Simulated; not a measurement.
# Y2SiO: what a guessed cell relaxes into, part 2 of 3

Aim: relax a trial structure of Y2SiO and see where it ends.

DFT PBE, scalar-relativistic, plane waves, PAW. Earlier steps stand in the parts before.

## Step 4: Rough relaxation on the coarse mesh

Input file input.yaml:

```yaml
crystal:
  lattice:
    - [3.72345943, 0.0, 0.0]
    - [0.0, 3.72345943, 0.0]
    - [0.0, 0.0, 5.50774236]
  atoms:
    - { symbol: "Y", position: [0.0, 0.5, 0.26273778] }
    - { symbol: "Y", position: [0.5, 0.0, 0.73726222] }
    - { symbol: Si, position: [0.0, 0.0, 0.0] }
    - { symbol: O, position: [0.5, 0.5, 0.5] }
basis:
  ecutwfc: 420
kpoints:
  mp_grid: { grid: [6, 6, 4] }
hamiltonian:
  xc: pbe
scf:
  occupations: { method: gaussian, width: 0.1 }
  lower_state_search: "off"
output:
  forces: true
  stress: true
  eigenvalues: true
relax:
  adjacent_minimum: "off"
  f_tol: 0.04
  max_steps: 70
  cell: { stress_tol: 0.4 }
```

On the command line:

```sh
dft run input.yaml --threads 1 --pin off --max-ram 2560MiB --backend cpu --events-out ev --progress --plain --runs-dir out
```

The program printed:

```text
Warning: RAYON_NUM_THREADS=1 ignored (pool sized by the plan → 1); use --threads N
Engine: dft, x86_64-unknown-linux-gnu
Pseudopotentials: kind: paw
Pseudopotential: Y, paw, valence charge 11, recommended cutoff 420 eV (normal), Y.paw
Pseudopotential: Si, paw, valence charge 4, recommended cutoff 420 eV (normal), Si.paw
Pseudopotential: O, paw, valence charge 6, recommended cutoff 420 eV (normal), O.paw
Functional definition: PBE
  parameter kappa = 0.804
  parameter beta = 0.06672455060314922
  exchange = pbe_x(kappa = kappa, mu = beta*pi^2/3)
  correlation = pbe_c(beta = beta)
Crystal: 4 atoms, lattice volume = 76.360 Å³
Basis set: ecut = 420 eV, 1483 PW (Γ), exchange–correlation on 50×50×80 points (8 copies of the dense FFT grid, shifted against one another)
Bands: 20, of which v1, the nominal top of the filled ones, is band 16 counted from 1 (15 counted from 0)
Symmetry: 8 space group operations
Space group: P-4m2 (ITA 115), of the structure as read, at distance tolerance 4.2e-5 Å
k-points: 30 of 144 (time reversal used)
Non-local potential: Y, projectors of the file, l = 0: 3, l = 1: 2, l = 2: 2, l = 3: 1
Non-local potential: Si, projectors of the file, l = 0: 2, l = 1: 2, l = 2: 2
Non-local potential: O, projectors of the file, l = 0: 2, l = 1: 2, l = 2: 1
PAW form: soft (Blöchl's): semilocal exchange-correlation on the pseudo side does not see the compensation charge
PAW one-centre angular grid: Y, 590 points (default); XC on 64 Gauss nodes
PAW one-centre angular grid: Si, 110 points (default); XC on 64 Gauss nodes
PAW one-centre angular grid: O, 110 points (default); XC on 64 Gauss nodes
Initial density: superposition of atomic densities (neutral atoms: chi_scale 0, normalization atom), corrected by the library's trained network
Initial wavefunctions: pseudopotential atomic-orbital guess
Functional: x = pbe(κ = 0.804, μ = 0.2195149727645171), c = pbe(β = 0.06672455060314922)
SCF iter   1: F=—  HF=-8900.999459 eV  |F-HF|=—  |Δ(HF+E_count)|=         —  Δρ=7.34e-3  dr2=4.61e-2  ethr=1.77e-3  ⟨swp⟩=5.2  Hψ=2919  notcnv=0
preconditioner: auto → Kerker (q_TF=auto, 2.360 Å⁻¹)  [metal: Δε(μ)=0.039 eV  Ē_g=5.750 eV  σ=0.100 eV  W_gap=0.21  n_scr=16 (ndim 8)  ℏωp=15.9 eV  f_vac=0.000  D(μ)=1.29/eV (n_scr^D=6)]
SCF iter   2: F=—  HF=-8900.992991 eV  |F-HF|=—  |Δ(HF+E_count)|=   6.47e-3  Δρ=4.34e-3  dr2=1.50e-2  ethr=1.44e-4  ⟨swp⟩=1.3  Hψ=850  notcnv=0
SCF iter   3: F=—  HF=-8900.991800 eV  |F-HF|=—  |Δ(HF+E_count)|=   1.19e-3  Δρ=2.68e-3  dr2=5.92e-3  ethr=4.68e-5  ⟨swp⟩=2.0  Hψ=816  notcnv=0
SCF iter   4: F=—  HF=-8900.990896 eV  |F-HF|=—  |Δ(HF+E_count)|=   9.04e-4  Δρ=5.31e-4  dr2=5.83e-4  ethr=1.85e-5  ⟨swp⟩=2.0  Hψ=760  notcnv=0
SCF iter   5: F=—  HF=-8900.990897 eV  |F-HF|=—  |Δ(HF+E_count)|=   1.35e-6  Δρ=1.48e-4  dr2=5.74e-5  ethr=1.82e-6  ⟨swp⟩=2.2  Hψ=728  notcnv=0
SCF iter   6: F=—  HF=-8900.990933 eV  |F-HF|=—  |Δ(HF+E_count)|=   3.57e-5  Δρ=3.00e-5  dr2=1.12e-6  ethr=1.79e-7  ⟨swp⟩=2.0  Hψ=788  notcnv=0
SCF iter   7: F=—  HF=-8900.990933 eV  |F-HF|=—  |Δ(HF+E_count)|=   2.61e-7  Δρ=9.58e-6  dr2=1.00e-7  ethr=3.50e-9  ⟨swp⟩=2.5  Hψ=996  notcnv=0
SCF iter   8: F=-8900.990933 eV  HF=-8900.990933 eV  |F-HF|=3.57e-9  |Δ(HF+E_count)|=   6.29e-8  Δρ=2.27e-6  dr2=4.51e-9  ethr=3.13e-10  ⟨swp⟩=4.8  Hψ=2249  notcnv=0
SCF 1 converged in 8 iterations: F = -8900.990933 eV  dr2 = 4.51e-9
relax step   1: F+E_penalty+E_count = -8900.99093349 eV  Δ(F+E_penalty+E_count) = +0.000e0 eV  max|allowed force component| = 5.137e0 eV/Å  Δτ_max = 0.0000 Å  P = +29.582 GPa  Ω = 76.360 Å³  (8 SCF iters, dr2 threshold 1.00e-7 eV, accepted)
Crystal: 4 atoms, lattice volume = 85.965 Å³
Basis set: ecut = 420 eV, 1707 PW (Γ), exchange–correlation on 50×50×80 points (8 copies of the dense FFT grid, shifted against one another)
Initial density: handed on by an earlier stage of this run
Initial wavefunctions: those handed on with the density
SCF iter   1: F=—  HF=-8904.117319 eV  |F-HF|=—  |Δ(HF+E_count)|=         —  Δρ=3.61e-2  dr2=4.15e0  ethr=3.10e-3  ⟨swp⟩=6.9  Hψ=2992  notcnv=0
preconditioner: auto → Kerker (q_TF=auto, 2.314 Å⁻¹)  [metal: Δε(μ)=0.017 eV  Ē_g=5.706 eV  σ=0.100 eV  W_gap=0.09  n_scr=20 (ndim 8)  ℏωp=15.0 eV  f_vac=0.000  D(μ)=3.53/eV (n_scr^D=28)]
SCF iter   2: F=—  HF=-8903.564006 eV  |F-HF|=—  |Δ(HF+E_count)|=   5.53e-1  Δρ=1.60e-2  dr2=8.93e-1  ethr=3.10e-3  ⟨swp⟩=2.5  Hψ=1044  notcnv=0  defer=1
SCF iter   3: F=—  HF=-8903.423100 eV  |F-HF|=—  |Δ(HF+E_count)|=   1.41e-1  Δρ=7.73e-3  dr2=7.85e-2  ethr=2.79e-3  ⟨swp⟩=2.2  Hψ=832  notcnv=0  defer=1
SCF iter   4: F=—  HF=-8903.408813 eV  |F-HF|=—  |Δ(HF+E_count)|=   1.43e-2  Δρ=2.69e-3  dr2=9.58e-3  ethr=2.45e-4  ⟨swp⟩=2.0  Hψ=1074  notcnv=0
SCF iter   5: F=—  HF=-8903.406660 eV  |F-HF|=—  |Δ(HF+E_count)|=   2.15e-3  Δρ=6.10e-4  dr2=6.66e-4  ethr=2.99e-5  ⟨swp⟩=2.1  Hψ=831  notcnv=0
SCF iter   6: F=—  HF=-8903.406678 eV  |F-HF|=—  |Δ(HF+E_count)|=   1.80e-5  Δρ=2.49e-4  dr2=8.64e-5  ethr=2.08e-6  ⟨swp⟩=2.3  Hψ=836  notcnv=0
SCF iter   7: F=—  HF=-8903.406584 eV  |F-HF|=—  |Δ(HF+E_count)|=   9.44e-5  Δρ=5.30e-5  dr2=2.94e-6  ethr=2.70e-7  ⟨swp⟩=2.0  Hψ=800  notcnv=0
SCF iter   8: F=-8903.406585 eV  HF=-8903.406585 eV  |F-HF|=4.75e-8  |Δ(HF+E_count)|=   1.43e-6  Δρ=1.28e-5  dr2=2.26e-7  ethr=1.25e-9  ⟨swp⟩=6.7  Hψ=2859  notcnv=0
the search or the solves at the SCF's close seem to have found levels that the self-consistency loop had missed (the run counts 2). By its estimate they hold under 1e-12 electrons; where the run keeps them, the occupations were computed again with them
SCF 2 converged in 8 iterations: F = -8903.406585 eV  dr2 = 2.26e-7
relax step   2: F+E_penalty+E_count = -8903.40658535 eV  Δ(F+E_penalty+E_count) = -2.416e0 eV  max|allowed force component| = 1.576e0 eV/Å  Δτ_max = 0.1951 Å  P = +10.498 GPa  Ω = 85.965 Å³  energy of the carried Pulay correction = -8.957e-3 eV  (8 SCF iters, dr2 threshold 4.00e-7 eV, accepted)
Crystal: 4 atoms, lattice volume = 93.280 Å³
Basis set: ecut = 420 eV, 1843 PW (Γ), exchange–correlation on 50×50×80 points (8 copies of the dense FFT grid, shifted against one another)
iter 1 solved again at ethr=1.93e-3 eV; its pass at ethr=3.10e-3 eV (dr2=6.16e-1 eV) is discarded
SCF iter   1: F=—  HF=-8903.960310 eV  |F-HF|=—  |Δ(HF+E_count)|=         —  Δρ=1.34e-2  dr2=6.19e-1  ethr=1.93e-3  ⟨swp⟩=1.0  Hψ=3648  notcnv=0
preconditioner: auto → Kerker (q_TF=auto, 2.283 Å⁻¹)  [metal: Δε(μ)=0.053 eV  Ē_g=5.451 eV  σ=0.100 eV  W_gap=0.28  n_scr=20 (ndim 8)  ℏωp=14.4 eV  f_vac=0.000  D(μ)=2.90/eV (n_scr^D=20)]
SCF iter   2: F=—  HF=-8903.880411 eV  |F-HF|=—  |Δ(HF+E_count)|=   7.99e-2  Δρ=5.86e-3  dr2=1.12e-1  ethr=1.93e-3  ⟨swp⟩=1.2  Hψ=610  notcnv=0
SCF iter   3: F=—  HF=-8903.863776 eV  |F-HF|=—  |Δ(HF+E_count)|=   1.66e-2  Δρ=2.57e-3  dr2=1.08e-2  ethr=3.51e-4  ⟨swp⟩=1.9  Hψ=929  notcnv=0
SCF iter   4: F=—  HF=-8903.862279 eV  |F-HF|=—  |Δ(HF+E_count)|=   1.50e-3  Δρ=1.21e-3  dr2=1.97e-3  ethr=3.39e-5  ⟨swp⟩=2.0  Hψ=743  notcnv=0
SCF iter   5: F=—  HF=-8903.862077 eV  |F-HF|=—  |Δ(HF+E_count)|=   2.02e-4  Δρ=3.27e-4  dr2=1.57e-4  ethr=6.16e-6  ⟨swp⟩=2.7  Hψ=1028  notcnv=0
SCF iter   6: F=—  HF=-8903.861805 eV  |F-HF|=—  |Δ(HF+E_count)|=   2.72e-4  Δρ=9.31e-5  dr2=1.16e-5  ethr=4.90e-7  ⟨swp⟩=2.0  Hψ=776  notcnv=0
SCF iter   7: F=-8903.861806 eV  HF=-8903.861806 eV  |F-HF|=8.18e-8  |Δ(HF+E_count)|=   1.55e-6  Δρ=1.68e-5  dr2=2.88e-7  ethr=1.25e-9  ⟨swp⟩=4.2  Hψ=3043  notcnv=0
SCF 3 converged in 7 iterations: F = -8903.861806 eV  dr2 = 2.88e-7
relax step   3: F+E_penalty+E_count = -8903.86180615 eV  Δ(F+E_penalty+E_count) = -4.552e-1 eV  max|allowed force component| = 5.449e-1 eV/Å  Δτ_max = 0.0771 Å  P = +2.168 GPa  Ω = 93.280 Å³  energy of the carried Pulay correction = -1.510e-2 eV  (7 SCF iters, dr2 threshold 4.00e-7 eV, accepted)
[... from here on, the SCF cycles and remarks between the steps are left out ...]
relax step   4: F+E_penalty+E_count = -8903.98060392 eV  Δ(F+E_penalty+E_count) = -1.188e-1 eV  max|allowed force component| = 2.077e-1 eV/Å  Δτ_max = 0.0583 Å  P = -0.311 GPa  Ω = 95.427 Å³  energy of the carried Pulay correction = -1.681e-2 eV  (7 SCF iters, dr2 threshold 4.00e-7 eV, accepted)
relax step   5: F+E_penalty+E_count = -8904.07519647 eV  Δ(F+E_penalty+E_count) = -9.459e-2 eV  max|allowed force component| = 7.702e-2 eV/Å  Δτ_max = 0.0549 Å  P = -0.570 GPa  Ω = 94.416 Å³  energy of the carried Pulay correction = -1.601e-2 eV  (7 SCF iters, dr2 threshold 4.00e-7 eV, accepted)
relax step   6: F+E_penalty+E_count = -8904.18008453 eV  Δ(F+E_penalty+E_count) = -1.049e-1 eV  max|allowed force component| = 1.219e-1 eV/Å  Δτ_max = 0.0453 Å  P = -0.830 GPa  Ω = 92.915 Å³  energy of the carried Pulay correction = -1.481e-2 eV  (7 SCF iters, dr2 threshold 4.00e-7 eV, accepted)
relax step   7: F+E_penalty+E_count = -8904.31047671 eV  Δ(F+E_penalty+E_count) = -1.304e-1 eV  max|allowed force component| = 1.902e-1 eV/Å  Δτ_max = 0.0568 Å  P = -0.144 GPa  Ω = 90.072 Å³  energy of the carried Pulay correction = -1.247e-2 eV  (7 SCF iters, dr2 threshold 4.00e-7 eV, accepted)
relax step   8: F+E_penalty+E_count = -8904.46042612 eV  Δ(F+E_penalty+E_count) = -1.499e-1 eV  max|allowed force component| = 3.653e-1 eV/Å  Δτ_max = 0.0543 Å  P = -0.576 GPa  Ω = 88.014 Å³  energy of the carried Pulay correction = -1.073e-2 eV  (7 SCF iters, dr2 threshold 4.00e-7 eV, accepted)
relax step   9: F+E_penalty+E_count = -8904.60601521 eV  Δ(F+E_penalty+E_count) = -1.456e-1 eV  max|allowed force component| = 4.763e-1 eV/Å  Δτ_max = 0.0804 Å  P = +0.216 GPa  Ω = 84.783 Å³  energy of the carried Pulay correction = -7.912e-3 eV  (7 SCF iters, dr2 threshold 4.00e-7 eV, accepted)
relax step  10: F+E_penalty+E_count = -8904.70931173 eV  Δ(F+E_penalty+E_count) = -1.033e-1 eV  max|allowed force component| = 4.032e-1 eV/Å  Δτ_max = 0.1409 Å  P = +2.365 GPa  Ω = 80.608 Å³  energy of the carried Pulay correction = -4.096e-3 eV  (7 SCF iters, dr2 threshold 4.00e-7 eV, accepted)
relax step  11: F+E_penalty+E_count = -8904.73556426 eV  Δ(F+E_penalty+E_count) = -2.625e-2 eV  max|allowed force component| = 3.465e-1 eV/Å  Δτ_max = 0.0600 Å  P = +0.416 GPa  Ω = 81.150 Å³  energy of the carried Pulay correction = -4.603e-3 eV  (7 SCF iters, dr2 threshold 4.00e-7 eV, accepted)
relax step  12: F+E_penalty+E_count = -8904.77931509 eV  Δ(F+E_penalty+E_count) = -4.375e-2 eV  max|allowed force component| = 2.247e-2 eV/Å  Δτ_max = 0.2000 Å  P = -0.205 GPa  Ω = 81.752 Å³  energy of the carried Pulay correction = -5.162e-3 eV  (7 SCF iters, dr2 threshold 4.00e-7 eV, accepted)
relax step  13: F+E_penalty+E_count = -8905.05247390 eV  Δ(F+E_penalty+E_count) = -2.732e-1 eV  max|allowed force component| = 1.714e-2 eV/Å  Δτ_max = 0.0000 Å  P = +2.741 GPa  Ω = 81.752 Å³  stress off target by 4.23e0 GPa  SCF on the basis re-selected at this cell (its energy is not comparable with the rows above)  (7 SCF iters)
relax step  14: F+E_penalty+E_count = -8905.08489324 eV  Δ(F+E_penalty+E_count) = -3.242e-2 eV  max|allowed force component| = 2.384e-2 eV/Å  Δτ_max = 0.0589 Å  P = +0.446 GPa  Ω = 82.973 Å³  energy of the carried Pulay correction = -1.087e-3 eV  (6 SCF iters, dr2 threshold 4.00e-7 eV, accepted)
relax step  15: F+E_penalty+E_count = -8905.08509977 eV  Δ(F+E_penalty+E_count) = -2.065e-4 eV  max|allowed force component| = 7.192e-3 eV/Å  Δτ_max = 0.0146 Å  P = -0.106 GPa  Ω = 83.479 Å³  energy of the carried Pulay correction = -1.627e-3 eV  (5 SCF iters, dr2 threshold 4.00e-7 eV, accepted)
iter 1 solved again at ethr=7.57e-8 eV; its pass at ethr=3.10e-3 eV (dr2=2.42e-5 eV) is discarded
SCF iter   1: F=—  HF=-8905.087115 eV  |F-HF|=—  |Δ(HF+E_count)|=         —  Δρ=1.36e-4  dr2=1.90e-6  ethr=7.57e-8  ⟨swp⟩=3.4  Hψ=4603  notcnv=0
preconditioner: auto → Resta (q_TF=auto, 2.325 Å⁻¹)  ε∞=8.9  [insulator: Δε(μ)=0.186 eV  Ē_g=5.398 eV  σ=0.100 eV  W_gap=0.50  n_scr=18 (ndim 8)  ℏωp=15.2 eV  f_vac=0.000  D(μ)=0.19/eV (n_scr^D=0)  ε∞_Penn≈8.9]
SCF iter   2: F=—  HF=-8905.086973 eV  |F-HF|=—  |Δ(HF+E_count)|=   1.43e-4  Δρ=6.75e-5  dr2=7.54e-7  ethr=5.94e-9  ⟨swp⟩=2.0  Hψ=1060  notcnv=0
SCF iter   3: F=—  HF=-8905.086981 eV  |F-HF|=—  |Δ(HF+E_count)|=   8.02e-6  Δρ=3.03e-5  dr2=1.18e-7  ethr=2.36e-9  ⟨swp⟩=2.0  Hψ=767  notcnv=0
SCF iter   4: F=—  HF=-8905.086982 eV  |F-HF|=—  |Δ(HF+E_count)|=   1.71e-6  Δρ=2.65e-6  dr2=9.72e-9  ethr=3.67e-10  ⟨swp⟩=2.0  Hψ=861  notcnv=0
SCF iter   5: F=-8905.086982 eV  HF=-8905.086982 eV  |F-HF|=7.40e-10  |Δ(HF+E_count)|=   9.55e-9  Δρ=9.52e-7  dr2=1.28e-9  ethr=8.00e-12  ⟨swp⟩=4.3  Hψ=2042  notcnv=0
SCF 16 converged in 5 iterations: F = -8905.086982 eV  dr2 = 1.28e-9
relax step  16: F+E_penalty+E_count = -8905.08698243 eV  Δ(F+E_penalty+E_count) = -1.883e-3 eV  max|allowed force component| = 7.184e-3 eV/Å  Δτ_max = 0.0000 Å  P = -0.098 GPa  Ω = 83.479 Å³  stress off target by 2.87e-1 GPa  SCF on the basis re-selected at this cell (its energy is not comparable with the rows above)  (5 SCF iters)
basis re-selected at this cell: Δ(F+E_penalty+E_count) = -1.883e-3 eV, ΔP = +0.008 GPa vs the last step (what re-selecting the basis moved, of the pressure what is left beyond the Pulay correction that the steps carried, after the strain that the cell walked since its last selection, with what the two solves' SCF thresholds leave and, on support functions, any second-order correction that the steps lacked; it is no measure of the basis error at this ecutwfc). This SCF's stress stands 2.87e-1 GPa from its target on what of the cell is left free (relax.cell.stress_tol is 4.00e-1 GPa) and its largest allowed force component is 7.18e-3 eV/Å (relax.f_tol is 4.00e-2 eV/Å): within both
SCF converged after 5 iterations
Free energy (F): -8905.086982 eV
Harris-Foulkes:  -8905.086982 eV  (|F-HF|=7.40e-10)
Internal energy: -8905.086031 eV  (E = F + TS)
E sigma→0 (E₀):  -8905.086507 eV
Entropy (-TS):   -0.000951 eV (-0.238 meV/atom)
Fermi energy:    9.409211 eV
--- Per-component energies (eV) ---
  E_band       = -220.622003
  E_kinetic    = 826.107247
  E_local      = -1708.567738  (includes V_loc(G=0)·N_el)
  E_nonlocal   = 173.264952
  E_hartree    = 587.158448
  E_xc         = -477.608837
  E_vxc        = -541.613998  (∫ρ·V_xc dr)
  E_paw        = -6321.160689  (= ΣΔE_a)
  E_vpaw       = -144.132281  (= ΣTr[D̂ρ^β])
  E_aug_tail   = 0.002439  (compensation charges beyond the density's cutoff)
  E_ewald      = -1984.281854
  E_smearing   = -0.000951  (= −TS)
  E_closure    = 0.000000  (closes the sum)
  Σ components = -8905.086982   (vs F -8905.086982, Δ=0.00e0)
--- Forces (eV/Å), atoms counted from 1 ---
  atom   1  Y     -0.00000000    -0.00000000    -0.00718401
  atom   2  Y     -0.00000000    -0.00000000     0.00718401
  atom   3  Si    -0.00000000    -0.00000000     0.00000000
  atom   4  O      0.00000000     0.00000000     0.00000000
  max |Σ_I F_I| component: 5.55e-17 eV/Å
--- Stress (GPa, compression-positive) ---
       -0.002959       0.000000       0.000000
        0.000000      -0.002959       0.000000
        0.000000       0.000000      -0.287046
  P = ⅓ Tr σ = -0.0977 GPa (-0.977 kbar)
--- Band table (eV; the first three rows and the last of 30) ---
  k-point 0: bands = ["-33.0659", "-32.9387", "-13.3860", "-13.3860", "-12.9917", "-12.8689", "-12.8080", "-12.8080", "-8.7914", "1.4982", "6.1371", "6.1371", "6.5300", "8.6538", "9.2118", "9.6055", "9.6055", "9.9283", "11.0818", "11.3080"]
  k-point 1: bands = ["-33.0614", "-32.9351", "-13.3748", "-13.3748", "-13.0809", "-12.9333", "-12.8030", "-12.8030", "-8.7727", "2.1173", "6.1387", "6.1703", "6.1703", "7.3735", "8.2754", "8.2754", "9.4109", "10.9872", "11.6625", "12.9203"]
  k-point 2: bands = ["-33.0568", "-32.9314", "-13.3635", "-13.3635", "-13.1676", "-12.9973", "-12.7980", "-12.7980", "-8.7541", "3.1548", "5.3237", "6.1386", "6.2181", "6.2181", "7.5557", "7.5557", "9.6373", "12.5837", "12.5837", "13.8183"]
  k-point 29: bands = ["-32.9917", "-32.9917", "-13.9572", "-13.4559", "-13.0705", "-13.0705", "-12.7481", "-12.6710", "-7.4938", "2.6411", "4.3176", "4.3176", "5.1463", "7.8901", "8.8063", "8.8063", "10.1519", "10.1519", "11.6580", "12.5593"]
--- Relaxed structure (14 steps of the walk, 14 accepted, 2 SCFs on fresh bases) ---
  F+E_penalty+E_count = -8905.08698243 eV   max|allowed force component| = 7.184e-3 eV/Å   (the final SCF, on the basis selected at the relaxed cell)
  cell:  # Å, volume = 83.4793 Å³
    - [4.64398790561976, -3.3806080228520376e-34, -5.442778916791781e-32]
    - [-3.3806080228520376e-34, 4.64398790561976, 0.0]
    - [-8.050960285641948e-32, 0.0, 3.8707619161292075]
  atoms:
    - { symbol: Y, position: [-1.5517262754657518e-34, 0.5000000000000001, 0.4565147779979661] }
    - { symbol: Y, position: [0.5000000000000001, 6.858799091792662e-67, 0.5434852220020338] }
    - { symbol: Si, position: [-9.362081861976664e-33, 1.987407779562426e-84, 1.574804486657948e-18] }
    - { symbol: O, position: [0.5000000000000001, 0.5000000000000001, 0.49999999999999994] }
```

Run time: 2.2 min. Hardware: 1 thread of AMD EPYC (Zen 3), shared host; peak memory 0.41 GiB.

Step by step:

```
step  energy from step 1 (eV/cell)  largest force component (eV/Å)  pressure (GPa)  volume (Å³)
   1                        0.0000                          5.1373           29.58        76.36
   2                       -2.4157                          1.5762           10.50        85.96
   3                       -2.8709                          0.5449            2.17        93.28
   4                       -2.9897                          0.2077           -0.31        95.43
   5                       -3.0843                          0.0770           -0.57        94.42
   6                       -3.1892                          0.1219           -0.83        92.91
   7                       -3.3195                          0.1902           -0.14        90.07
   8                       -3.4695                          0.3653           -0.58        88.01
   9                       -3.6151                          0.4763            0.22        84.78
  10                       -3.7184                          0.4032            2.37        80.61
  11                       -3.7446                          0.3465            0.42        81.15
  12                       -3.7884                          0.0225           -0.20        81.75
  13                       -4.0615                          0.0171            2.74        81.75
  14                       -4.0940                          0.0238            0.45        82.97
  15                       -4.0942                          0.0072           -0.11        83.48
  16                       -4.0960                          0.0072           -0.10        83.48
```

Step 1 is the start. Steps 13, 16 each repeat the geometry before them on a plane-wave basis chosen anew, so the energy can jump there without any move.

|  | before | after | change |
| --- | --- | --- | --- |
| a (Å) | 3.723 | 4.644 | +24.7 % |
| b (Å) | 3.723 | 4.644 | +24.7 % |
| c (Å) | 5.508 | 3.871 | -29.7 % |
| volume (Å³/atom) | 19.09 | 20.87 | +9.3 % |
| shortest distance (Å) | 2.275 | 2.328 | +2.4 % |
| space group (0.01 Å) | P-4m2 | P-4m2 | same |

Forces and stress were held to the start's 8 operations: a distortion of lower symmetry was not tested.

(Part 2 of 3 ends here.)
